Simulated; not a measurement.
# Hf3AlN: a trial structure relaxed, part 3 of 3

The task: take a trial cell of Hf3AlN to zero force and stress.

DFT PBE, scalar-relativistic, plane waves, PAW.

**4. Relaxation on the finer mesh**

The end of the coarse run is made exact in the group found at a tolerance of 0.06 Å and reduced to its primitive cell.

input.yaml reads:

```yaml
crystal:
  lattice:
    - [2.6694679338, 1.5412180302, 4.9844220051]
    - [-2.6694679338, 1.5412180302, 4.9844220051]
    - [0.0, -3.0824360604, 4.9844220051]
  atoms:
    - { symbol: Hf, position: [0.5, 0.5, 0.0] }
    - { symbol: Hf, position: [0.0, 0.5, 0.5] }
    - { symbol: Hf, position: [0.5, 0.0, 0.5] }
    - { symbol: Al, position: [0.5, 0.5, 0.5] }
    - { symbol: "N", position: [0.0, 0.0, 0.0] }
basis:
  ecutwfc: 420
kpoints:
  mp_grid: { grid: [12, 12, 12] }
hamiltonian:
  xc: pbe
scf:
  occupations: { method: gaussian, width: 0.1 }
output:
  forces: true
  stress: true
  eigenvalues: true
  write_density: true
  write_potential: true
  elf: true
  volumetric_format: npy
relax:
  adjacent_minimum: "off"
  f_tol: 0.01
  max_steps: 80
  cell: { stress_tol: 0.05 }
```

Started as:

```bash
$ dft run input.yaml --threads 1 --pin off --max-ram 2560MiB --backend cpu --events-out ev --progress --plain --runs-dir out
```

The program printed:

```text
Warning: RAYON_NUM_THREADS=1 ignored (pool sized by the plan → 1); use --threads N
Engine: dft, aarch64-unknown-linux-gnu
Pseudopotentials: kind: paw
Pseudopotential: Hf, paw, valence charge 26, recommended cutoff 420 eV (normal), Hf.paw
Pseudopotential: Al, paw, valence charge 3, recommended cutoff 420 eV (normal), Al.paw
Pseudopotential: N, paw, valence charge 5, recommended cutoff 420 eV (normal), N.paw
Functional definition: PBE
  parameter kappa = 0.804
  parameter beta = 0.06672455060314922
  exchange = pbe_x(kappa = kappa, mu = beta*pi^2/3)
  correlation = pbe_c(beta = beta)
Crystal: 5 atoms, lattice volume = 123.042 Å³
Basis set: ecut = 420 eV, 2393 PW (Γ), exchange–correlation on 80×80×80 points (8 copies of the dense FFT grid, shifted against one another)
Bands: 52, of which v1, the nominal top of the filled ones, is band 43 counted from 1 (42 counted from 0)
Symmetry: 12 space group operations
Space group: R-3m (ITA 166), of the structure as read, at distance tolerance 5.0e-5 Å
k-points: 189 of 1728
Non-local potential: Hf, projectors of the file, l = 0: 3, l = 1: 2, l = 2: 2, l = 3: 3
Non-local potential: Al, projectors of the file, l = 0: 2, l = 1: 2, l = 2: 1
Non-local potential: N, projectors of the file, l = 0: 2, l = 1: 2, l = 2: 1
PAW form: soft (Blöchl's): semilocal exchange-correlation on the pseudo side does not see the compensation charge
PAW one-centre angular grid: Hf, 590 points (default); XC on 64 Gauss nodes
PAW one-centre angular grid: Al, 110 points (default); XC on 64 Gauss nodes
PAW one-centre angular grid: N, 110 points (default); XC on 64 Gauss nodes
Initial density: superposition of atomic densities (neutral atoms: chi_scale 0, normalization atom), corrected by the library's trained network
Initial wavefunctions: pseudopotential atomic-orbital guess
Functional: x = pbe(κ = 0.804, μ = 0.2195149727645171), c = pbe(β = 0.06672455060314922)
SCF iter   1: F=—  HF=-48079.678573 eV  |F-HF|=—  |Δ(HF+E_count)|=         —  Δρ=7.11e-3  dr2=5.79e-2  ethr=1.77e-3  ⟨swp⟩=5.8  Hψ=32140  notcnv=0
preconditioner: auto → LDOS  [metal: Δε(μ)=0.011 eV  Ē_g=16.044 eV  σ=0.100 eV  W_gap=0.06  n_scr=34 (ndim 8)  ℏωp=29.9 eV  f_vac=0.140  D(μ)=5.51/eV (n_scr^D=58)  β→1.0]
SCF iter   2: F=—  HF=-48079.663435 eV  |F-HF|=—  |Δ(HF+E_count)|=   1.51e-2  Δρ=2.12e-3  dr2=4.98e-3  ethr=6.73e-5  ⟨swp⟩=2.0  Hψ=17757  notcnv=0  defer=2
SCF iter   3: F=—  HF=-48079.663893 eV  |F-HF|=—  |Δ(HF+E_count)|=   4.58e-4  Δρ=8.25e-4  dr2=1.38e-3  ethr=5.79e-6  ⟨swp⟩=2.0  Hψ=16913  notcnv=0  defer=2
SCF iter   4: F=—  HF=-48079.663783 eV  |F-HF|=—  |Δ(HF+E_count)|=   1.11e-4  Δρ=3.27e-4  dr2=1.87e-4  ethr=1.60e-6  ⟨swp⟩=2.1  Hψ=16301  notcnv=0  defer=2
SCF iter   5: F=—  HF=-48079.663759 eV  |F-HF|=—  |Δ(HF+E_count)|=   2.34e-5  Δρ=1.83e-4  dr2=6.41e-5  ethr=2.18e-7  ⟨swp⟩=2.6  Hψ=17821  notcnv=0  defer=2
SCF iter   6: F=—  HF=-48079.663698 eV  |F-HF|=—  |Δ(HF+E_count)|=   6.17e-5  Δρ=4.56e-5  dr2=3.69e-6  ethr=7.46e-8  ⟨swp⟩=2.1  Hψ=17642  notcnv=0  defer=2
SCF iter   7: F=—  HF=-48079.663699 eV  |F-HF|=—  |Δ(HF+E_count)|=   9.46e-7  Δρ=1.38e-5  dr2=3.33e-7  ethr=4.29e-9  ⟨swp⟩=2.5  Hψ=16966  notcnv=0  defer=2
SCF iter   8: F=-48079.663699 eV  HF=-48079.663699 eV  |F-HF|=3.91e-9  |Δ(HF+E_count)|=   8.74e-8  Δρ=3.18e-6  dr2=1.48e-8  ethr=1.16e-10  ⟨swp⟩=16.1  Hψ=88752  notcnv=0
SCF 1 converged in 8 iterations: F = -48079.663699 eV  dr2 = 1.48e-8
  Residual-converged pass: ⟨swp⟩=1.0  Hψ=10592  notcnv=0  max |occ|·‖R‖ = 7.1e-9 eV (tolerance 1.0e-8 eV)  dr2=1.48e-8  dr2_onsite=6.02e-10  max |Δocc| = 6.7e-11
relax step   1: F+E_penalty+E_count = -48079.66369863 eV  Δ(F+E_penalty+E_count) = +0.000e0 eV  max|allowed force component| = 6.395e-29 eV/Å  Δτ_max = 0.0000 Å  P = -0.145 GPa  Ω = 123.042 Å³  (8 SCF iters, dr2 threshold 1.00e-7 eV, accepted)
Crystal: 5 atoms, lattice volume = 122.811 Å³
Initial density: handed on by an earlier stage of this run
Initial wavefunctions: those handed on with the density
iter 1 solved again at ethr=3.09e-6 eV; its pass at ethr=3.10e-3 eV (dr2=2.66e-3 eV) is discarded
SCF iter   1: F=—  HF=-48079.665409 eV  |F-HF|=—  |Δ(HF+E_count)|=         —  Δρ=8.83e-4  dr2=2.95e-3  ethr=3.09e-6  ⟨swp⟩=2.2  Hψ=41551  notcnv=0
preconditioner: auto → LDOS  [metal: Δε(μ)=0.002 eV  Ē_g=16.057 eV  σ=0.100 eV  W_gap=0.01  n_scr=34 (ndim 8)  ℏωp=30.0 eV  f_vac=0.139  D(μ)=5.49/eV (n_scr^D=52)  β→1.0]
SCF iter   2: F=—  HF=-48079.664882 eV  |F-HF|=—  |Δ(HF+E_count)|=   5.26e-4  Δρ=3.96e-4  dr2=1.94e-4  ethr=3.09e-6  ⟨swp⟩=2.0  Hψ=11559  notcnv=0
SCF iter   3: F=—  HF=-48079.664840 eV  |F-HF|=—  |Δ(HF+E_count)|=   4.21e-5  Δρ=1.38e-4  dr2=5.78e-5  ethr=2.25e-7  ⟨swp⟩=2.0  Hψ=17531  notcnv=0
SCF iter   4: F=—  HF=-48079.664841 eV  |F-HF|=—  |Δ(HF+E_count)|=   1.29e-6  Δρ=9.06e-5  dr2=2.69e-5  ethr=6.72e-8  ⟨swp⟩=3.0  Hψ=21911  notcnv=0
SCF iter   5: F=—  HF=-48079.664831 eV  |F-HF|=—  |Δ(HF+E_count)|=   1.02e-5  Δρ=2.32e-5  dr2=1.46e-6  ethr=3.13e-8  ⟨swp⟩=2.0  Hψ=15539  notcnv=0
SCF iter   6: F=-48079.664831 eV  HF=-48079.664831 eV  |F-HF|=4.31e-9  |Δ(HF+E_count)|=   4.32e-8  Δρ=7.33e-6  dr2=5.88e-8  ethr=3.33e-10  ⟨swp⟩=13.4  Hψ=91903  notcnv=0
SCF 2 converged in 6 iterations: F = -48079.664831 eV  dr2 = 5.88e-8
  Residual-converged pass: ⟨swp⟩=1.0  Hψ=10588  notcnv=0  max |occ|·‖R‖ = 7.1e-9 eV (tolerance 1.0e-8 eV)  dr2=5.88e-8  dr2_onsite=1.30e-8  max |Δocc| = 1.6e-10
relax step   2: F+E_penalty+E_count = -48079.66483134 eV  Δ(F+E_penalty+E_count) = -1.133e-3 eV  max|allowed force component| = 1.229e-28 eV/Å  Δτ_max = 0.0000 Å  P = +0.109 GPa  Ω = 122.811 Å³  energy of the carried Pulay correction = +2.094e-4 eV  (6 SCF iters, dr2 threshold 2.86e-7 eV, accepted)
Crystal: 5 atoms, lattice volume = 123.131 Å³
iter 1 solved again at ethr=3.90e-7 eV; its pass at ethr=3.10e-3 eV (dr2=3.35e-4 eV) is discarded
SCF iter   1: F=—  HF=-48079.664753 eV  |F-HF|=—  |Δ(HF+E_count)|=         —  Δρ=3.46e-4  dr2=3.38e-4  ethr=3.90e-7  ⟨swp⟩=2.0  Hψ=40942  notcnv=0
preconditioner: auto → LDOS  [metal: Δε(μ)=0.003 eV  Ē_g=16.050 eV  σ=0.100 eV  W_gap=0.02  n_scr=34 (ndim 8)  ℏωp=29.9 eV  f_vac=0.140  D(μ)=5.56/eV (n_scr^D=58)  β→1.0]
SCF iter   2: F=—  HF=-48079.664699 eV  |F-HF|=—  |Δ(HF+E_count)|=   5.46e-5  Δρ=1.77e-4  dr2=4.28e-5  ethr=3.90e-7  ⟨swp⟩=2.0  Hψ=11546  notcnv=0
SCF iter   3: F=—  HF=-48079.664670 eV  |F-HF|=—  |Δ(HF+E_count)|=   2.86e-5  Δρ=3.52e-5  dr2=2.54e-6  ethr=4.98e-8  ⟨swp⟩=2.0  Hψ=15633  notcnv=0
SCF iter   4: F=—  HF=-48079.664665 eV  |F-HF|=—  |Δ(HF+E_count)|=   4.95e-6  Δρ=1.85e-5  dr2=7.58e-7  ethr=2.95e-9  ⟨swp⟩=2.0  Hψ=17593  notcnv=0
SCF iter   5: F=—  HF=-48079.664665 eV  |F-HF|=—  |Δ(HF+E_count)|=   5.24e-7  Δρ=7.18e-6  dr2=8.06e-8  ethr=8.81e-10  ⟨swp⟩=2.0  Hψ=18016  notcnv=0
SCF iter   6: F=-48079.664665 eV  HF=-48079.664665 eV  |F-HF|=4.64e-9  |Δ(HF+E_count)|=   5.68e-9  Δρ=1.81e-6  dr2=4.96e-9  ethr=4.31e-11  ⟨swp⟩=9.1  Hψ=72956  notcnv=0
SCF 3 converged in 6 iterations: F = -48079.664665 eV  dr2 = 4.96e-9
relax step   3: F+E_penalty+E_count = -48079.66466468 eV  Δ(F+E_penalty+E_count) = +1.667e-4 eV  max|allowed force component| = 2.239e-28 eV/Å  Δτ_max = 0.0000 Å  P = -0.043 GPa  Ω = 123.131 Å³  energy of the carried Pulay correction = -1.357e-5 eV  (6 SCF iters, dr2 threshold 3.71e-8 eV, accepted)
Crystal: 5 atoms, lattice volume = 123.029 Å³
iter 1 solved again at ethr=3.36e-8 eV; its pass at ethr=3.10e-3 eV (dr2=2.89e-5 eV) is discarded
SCF iter   1: F=—  HF=-48079.664783 eV  |F-HF|=—  |Δ(HF+E_count)|=         —  Δρ=1.06e-4  dr2=2.84e-5  ethr=3.36e-8  ⟨swp⟩=2.0  Hψ=40956  notcnv=0
preconditioner: auto → LDOS  [metal: Δε(μ)=0.001 eV  Ē_g=16.052 eV  σ=0.100 eV  W_gap=0.01  n_scr=34 (ndim 8)  ℏωp=29.9 eV  f_vac=0.140  D(μ)=5.56/eV (n_scr^D=58)  β→1.0]
SCF iter   2: F=—  HF=-48079.664758 eV  |F-HF|=—  |Δ(HF+E_count)|=   2.55e-5  Δρ=5.36e-5  dr2=3.87e-6  ethr=3.31e-8  ⟨swp⟩=2.0  Hψ=11654  notcnv=0
SCF iter   3: F=—  HF=-48079.664750 eV  |F-HF|=—  |Δ(HF+E_count)|=   8.26e-6  Δρ=1.11e-5  dr2=2.28e-7  ethr=4.50e-9  ⟨swp⟩=2.0  Hψ=15632  notcnv=0
SCF iter   4: F=—  HF=-48079.664750 eV  |F-HF|=—  |Δ(HF+E_count)|=   1.77e-8  Δρ=5.47e-6  dr2=5.24e-8  ethr=2.65e-10  ⟨swp⟩=2.0  Hψ=17966  notcnv=0
SCF iter   5: F=—  HF=-48079.664750 eV  |F-HF|=—  |Δ(HF+E_count)|=   4.60e-8  Δρ=2.37e-6  dr2=1.03e-8  ethr=6.09e-11  ⟨swp⟩=2.0  Hψ=18033  notcnv=0
SCF iter   6: F=-48079.664750 eV  HF=-48079.664750 eV  |F-HF|=2.40e-10  |Δ(HF+E_count)|=  6.55e-11  Δρ=6.45e-7  dr2=7.74e-10  ethr=8.57e-12  ⟨swp⟩=8.3  Hψ=66973  notcnv=0
SCF 4 converged in 6 iterations: F = -48079.664750 eV  dr2 = 7.74e-10
relax step   4: F+E_penalty+E_count = -48079.66474962 eV  Δ(F+E_penalty+E_count) = -8.495e-5 eV  max|allowed force component| = 1.714e-28 eV/Å  Δτ_max = 0.0000 Å  P = -0.000 GPa  Ω = 123.029 Å³  energy of the carried Pulay correction = +5.553e-5 eV  (6 SCF iters, dr2 threshold 7.37e-9 eV, accepted)
Initial wavefunctions: pseudopotential atomic-orbital guess (no wavefunctions were taken with the density)
iter 1 solved again at ethr=5.52e-8 eV; its pass at ethr=3.10e-3 eV (dr2=4.75e-5 eV) is discarded
SCF iter   1: F=—  HF=-48079.664738 eV  |F-HF|=—  |Δ(HF+E_count)|=         —  Δρ=1.08e-5  dr2=1.55e-8  ethr=5.52e-8  ⟨swp⟩=5.0  Hψ=69513  notcnv=0
preconditioner: auto → LDOS  [metal: Δε(μ)=0.002 eV  Ē_g=16.052 eV  σ=0.100 eV  W_gap=0.01  n_scr=34 (ndim 8)  ℏωp=29.9 eV  f_vac=0.140  D(μ)=5.56/eV (n_scr^D=58)  β→1.0]
SCF iter   2: F=—  HF=-48079.664709 eV  |F-HF|=—  |Δ(HF+E_count)|=   2.91e-5  Δρ=1.38e-6  dr2=2.57e-9  ethr=1.80e-11  ⟨swp⟩=4.9  Hψ=32095  notcnv=0
SCF iter   3: F=—  HF=-48079.664709 eV  |F-HF|=—  |Δ(HF+E_count)|=    0.00e0  Δρ=8.30e-7  dr2=6.22e-10  ethr=2.99e-12  ⟨swp⟩=3.0  Hψ=18744  notcnv=0
SCF iter   4: F=—  HF=-48079.664709 eV  |F-HF|=—  |Δ(HF+E_count)|=  7.57e-10  Δρ=3.64e-7  dr2=1.83e-10  ethr=1.00e-12  ⟨swp⟩=2.1  Hψ=18010  notcnv=0
SCF iter   5: F=-48079.664709 eV  HF=-48079.664709 eV  |F-HF|=1.46e-11  |Δ(HF+E_count)|=  1.46e-11  Δρ=7.31e-8  dr2=8.68e-12  ethr=1.00e-12  ⟨swp⟩=8.0  Hψ=66460  notcnv=0
SCF 5 converged in 5 iterations: F = -48079.664709 eV  dr2 = 8.68e-12
relax step   5: F+E_penalty+E_count = -48079.66470906 eV  Δ(F+E_penalty+E_count) = +4.056e-5 eV  max|allowed force component| = 3.599e-28 eV/Å  Δτ_max = 0.0000 Å  P = -0.000 GPa  Ω = 123.029 Å³  stress off target by 5.09e-3 GPa  SCF on the basis re-selected at this cell (its energy is not comparable with the rows above)  (5 SCF iters)
basis re-selected at this cell: Δ(F+E_penalty+E_count) = +4.056e-5 eV, ΔP = -0.000 GPa vs the last step (what re-selecting the basis moved, of the pressure what is left beyond the Pulay correction that the steps carried, after the strain that the cell walked since its last selection, with what the two solves' SCF thresholds leave and, on support functions, any second-order correction that the steps lacked; it is no measure of the basis error at this ecutwfc). This SCF's stress stands 5.09e-3 GPa from its target on what of the cell is left free (relax.cell.stress_tol is 5.00e-2 GPa) and its largest allowed force component is 3.60e-28 eV/Å (relax.f_tol is 1.00e-2 eV/Å): within both
SCF converged after 5 iterations
Free energy (F): -48079.664709 eV
Harris-Foulkes:  -48079.664709 eV  (|F-HF|=1.46e-11)
Internal energy: -48079.636917 eV  (E = F + TS)
E sigma→0 (E₀):  -48079.650813 eV
Entropy (-TS):   -0.027792 eV (-5.558 meV/atom)
Fermi energy:    10.936442 eV
--- Per-component energies (eV) ---
  E_band       = -537.117099
  E_kinetic    = 1428.068940
  E_local      = -23911.030282  (includes V_loc(G=0)·N_el)
  E_nonlocal   = -3675.404505
  E_hartree    = 11141.605225
  E_xc         = -998.106784
  E_vxc        = -901.278956  (∫ρ·V_xc dr)
  E_paw        = -21379.108173  (= ΣΔE_a)
  E_vpaw       = 4239.317405  (= ΣTr[D̂ρ^β])
  E_aug_tail   = 0.000078  (compensation charges beyond the density's cutoff)
  E_ewald      = -10685.661418
  E_smearing   = -0.027792  (= −TS)
  E_closure    = 0.000000  (closes the sum)
  Σ components = -48079.664709   (vs F -48079.664709, Δ=0.00e0)
--- Forces (eV/Å), atoms counted from 1 ---
  atom   1  Hf     0.00000000    -0.00000000    -0.00000000
  atom   2  Hf    -0.00000000     0.00000000     0.00000000
  atom   3  Hf    -0.00000000     0.00000000    -0.00000000
  atom   4  Al    -0.00000000     0.00000000     0.00000000
  atom   5  N      0.00000000     0.00000000     0.00000000
  max |Σ_I F_I| component: 4.53e-28 eV/Å
--- Stress (GPa, compression-positive) ---
       -0.003260       0.000000       0.000000
        0.000000      -0.003260      -0.000000
        0.000000      -0.000000       0.005093
  P = ⅓ Tr σ = -0.0005 GPa (-0.005 kbar)
--- Band table (eV; the first three rows and the last of 189) ---
  k-point 0: bands = ["-50.9520", "-50.7014", "-50.7014", "-20.9800", "-20.1602", "-20.1602", "-19.7634", "-19.4067", "-19.4067", "-18.9247", "-18.5078", "-18.5078", "-2.1096", "-0.8717", "-0.8415", "-0.8415", "-0.8333", "-0.8305", "-0.8305", "-0.8293", "-0.8114", "-0.8068", "-0.8068", "-0.7793", "-0.7769", "-0.7769", "-0.7007", "-0.7007", "-0.6960", "-0.6900", "-0.6900", "-0.6784", "-0.6784", "-0.6169", "4.5254", "7.3172", "8.8945", "8.8986", "8.8986", "9.1856", "9.1856", "9.3801", "10.8086", "10.8086", "11.7331", "12.2815", "12.8093", "12.8093", "12.9171", "12.9171", "15.0741", "16.1061"]
  k-point 1: bands = ["-50.9482", "-50.7053", "-50.7015", "-20.9510", "-20.1562", "-20.1394", "-19.7582", "-19.4123", "-19.4068", "-18.9406", "-18.5517", "-18.5165", "-2.0907", "-0.8695", "-0.8412", "-0.8394", "-0.8322", "-0.8294", "-0.8290", "-0.8280", "-0.8105", "-0.8057", "-0.8050", "-0.7799", "-0.7775", "-0.7768", "-0.7035", "-0.7013", "-0.6977", "-0.6929", "-0.6905", "-0.6823", "-0.6787", "-0.6208", "4.5770", "7.3921", "8.5753", "8.6989", "8.9339", "9.3306", "9.3943", "9.4692", "10.7857", "10.8301", "11.6943", "12.3015", "12.5720", "12.7716", "12.9868", "13.3008", "14.9846", "16.0529"]
  k-point 2: bands = ["-50.9375", "-50.7166", "-50.7015", "-20.8682", "-20.1418", "-20.0783", "-19.7430", "-19.4286", "-19.4069", "-18.9910", "-18.6788", "-18.5382", "-2.0388", "-0.8629", "-0.8404", "-0.8332", "-0.8301", "-0.8262", "-0.8249", "-0.8234", "-0.8077", "-0.8023", "-0.7994", "-0.7814", "-0.7788", "-0.7763", "-0.7115", "-0.7045", "-0.7021", "-0.7014", "-0.6928", "-0.6915", "-0.6794", "-0.6313", "4.7183", "7.5959", "8.1165", "8.4608", "8.9815", "9.2618", "9.6161", "9.9568", "10.6794", "10.8933", "11.4144", "12.2571", "12.7444", "12.9428", "13.1081", "13.5676", "14.7367", "15.9112"]
  k-point 188: bands = ["-50.9519", "-50.7014", "-50.7014", "-20.9805", "-20.1602", "-20.1602", "-19.7665", "-19.4061", "-19.4061", "-18.9246", "-18.5078", "-18.5078", "-2.0982", "-0.8718", "-0.8416", "-0.8416", "-0.8334", "-0.8305", "-0.8305", "-0.8296", "-0.8134", "-0.8070", "-0.8070", "-0.7792", "-0.7767", "-0.7767", "-0.7006", "-0.7006", "-0.6960", "-0.6898", "-0.6898", "-0.6783", "-0.6783", "-0.6169", "5.7459", "6.4361", "8.2061", "8.8941", "8.8941", "9.0032", "9.0032", "9.9625", "10.3043", "10.4277", "10.4277", "12.1259", "12.1259", "12.3116", "13.8456", "16.0970", "16.0970", "16.1981"]
--- Relaxed structure (4 steps of the walk, 4 accepted, 1 SCFs on fresh bases) ---
  F+E_penalty+E_count = -48079.66470906 eV   max|allowed force component| = 3.599e-28 eV/Å   (the final SCF, on the basis selected at the relaxed cell)
  cell:  # Å, volume = 123.0289 Å³
    - [2.663475596736297, 1.5377583527557004, 5.006326549781868]
    - [-2.663475596736297, 1.5377583527557004, 5.006326549781868]
    - [-2.3282638388738737e-36, -3.0755167055114, 5.006326549781868]
  atoms:
    - { symbol: Hf, position: [0.49999999999999994, 0.49999999999999994, -5.551115123125783e-17] }
    - { symbol: Hf, position: [0.0, 0.5, 0.4999999999999999] }
    - { symbol: Hf, position: [0.5, 0.0, 0.4999999999999999] }
    - { symbol: Al, position: [0.49999999999999994, 0.49999999999999994, 0.4999999999999999] }
    - { symbol: N, position: [-1.2731389526176333e-36, -2.654323177690575e-35, -6.045961706733382e-35] }
```

Wall time 7 min (1 thread of Arm Neoverse V2, shared host); peak memory 1 GiB.

The steps of the relaxation:

| step | E - E(step 1) (eV/cell) | largest force component (eV/Å) | pressure (GPa) | volume (Å³) |
| --- | --- | --- | --- | --- |
| 1 | 0.0000 | 0.0000 | -0.15 | 123.04 |
| 2 | -0.0011 | 0.0000 | 0.11 | 122.81 |
| 3 | -0.0010 | 0.0000 | -0.04 | 123.13 |
| 4 | -0.0011 | 0.0000 | 0.00 | 123.03 |
| 5 | -0.0010 | 0.0000 | 0.00 | 123.03 |

Step 1 is the start. Step 5 repeats the geometry before it on a plane-wave basis chosen anew for that cell, so its energy need not be comparable with the rows above.

Lengths and angles in the start's conventional setting:

|  | before | after | change |
| --- | --- | --- | --- |
| a (Å) | 5.339 | 5.327 | -0.2 % |
| b (Å) | 5.339 | 5.327 | -0.2 % |
| c (Å) | 14.953 | 15.019 | +0.4 % |
| volume (Å³/atom) | 24.61 | 24.61 | 0.0 % |
| shortest distance (Å) | 2.669 | 2.663 | -0.2 % |
| space group (0.01 Å) | R-3m | R-3m | same |

Forces and stress were held to the start's 12 operations: a distortion of lower symmetry was not tested.

Axes a, b and c in the maps are those of this run's conventional cell (a, b, c = 5.327, 5.327, 15.019 Å).

Density in a lattice plane of the grid's cell (edges 5.33 and 15.02 Å, at 0.000 of the third edge), which holds Hf and Al and N.

Ten even steps from ' ' (0.01 e/Å³) to '@' (35.56 e/Å³):
```
        ..      
                
                
                
                
                
                
                
                
                
                
                
                
                
                
                
                
                
        ..      
      ..@@..    
```
Columns run along the first of these edges and rows up along the second, over one cell in 8 and 20 even steps from the bottom left corner. Atoms in the plane (fractional): Hf at (0.50, 0.00), Al at (0.00, 0.50), N at (0.00, 0.00).

ELF in the same plane.

Values, 12 rows by 6 columns:
```
0.38 0.19 0.11 0.14 0.11 0.19
0.05 0.09 0.32 0.47 0.32 0.09
0.64 0.24 0.11 0.32 0.11 0.24
0.37 0.45 0.38 0.23 0.38 0.45
0.79 0.49 0.11 0.19 0.11 0.49
0.52 0.50 0.32 0.06 0.32 0.50
0.79 0.49 0.11 0.19 0.11 0.49
0.37 0.45 0.38 0.23 0.38 0.45
0.64 0.24 0.11 0.32 0.11 0.24
0.05 0.09 0.32 0.47 0.32 0.09
0.38 0.19 0.11 0.14 0.11 0.19
0.04 0.75 0.39 0.77 0.39 0.75
```
Columns run along the first of these edges and rows up along the second, over one cell in 6 and 12 even steps from the bottom left corner. Atoms in the plane (fractional): Hf at (0.50, 0.00), Al at (0.00, 0.50), N at (0.00, 0.00).

Both are smooth fields of the valence electrons: close to the nuclei they are not physical.

The highest ELF values outside the cores: 0.85 on the Al–Hf line, 0.9 Å from Al; 0.85 beside Al, off the lines to its neighbours, 1.0 Å from Al; 0.84 in the shell around N, 0.7 Å from N.

**5. Outcome**

This closing draws on all 3 parts. Changes of volume or cell count from the first structure of part 1.

```
                                                              quantity                                                                        value
                                symmetry at the end (tolerance 0.05 Å)                                                   space group R-3m (No. 166)
                                                     conventional cell  a = 5.327 Å, b = 5.327 Å, c = 15.019 Å, α = 90.00°, β = 90.00°, γ = 120.00°
                                                                volume                                                                24.61 Å³/atom
energy over the elements (uncorrected; H, N, O, F and Cl as molecules)                                                                +1.19 eV/atom
                                                       gap on the mesh                                                                 none (metal)
```

The space group R-3m (No. 166) is kept, and the volume per atom grows by 21.1 % from the first guess. With a positive formation energy it can't be a ground state. No finished test with a distortion of lower symmetry is shown, so the end may be a saddle point. The runs treat Hf without spin-orbit coupling.
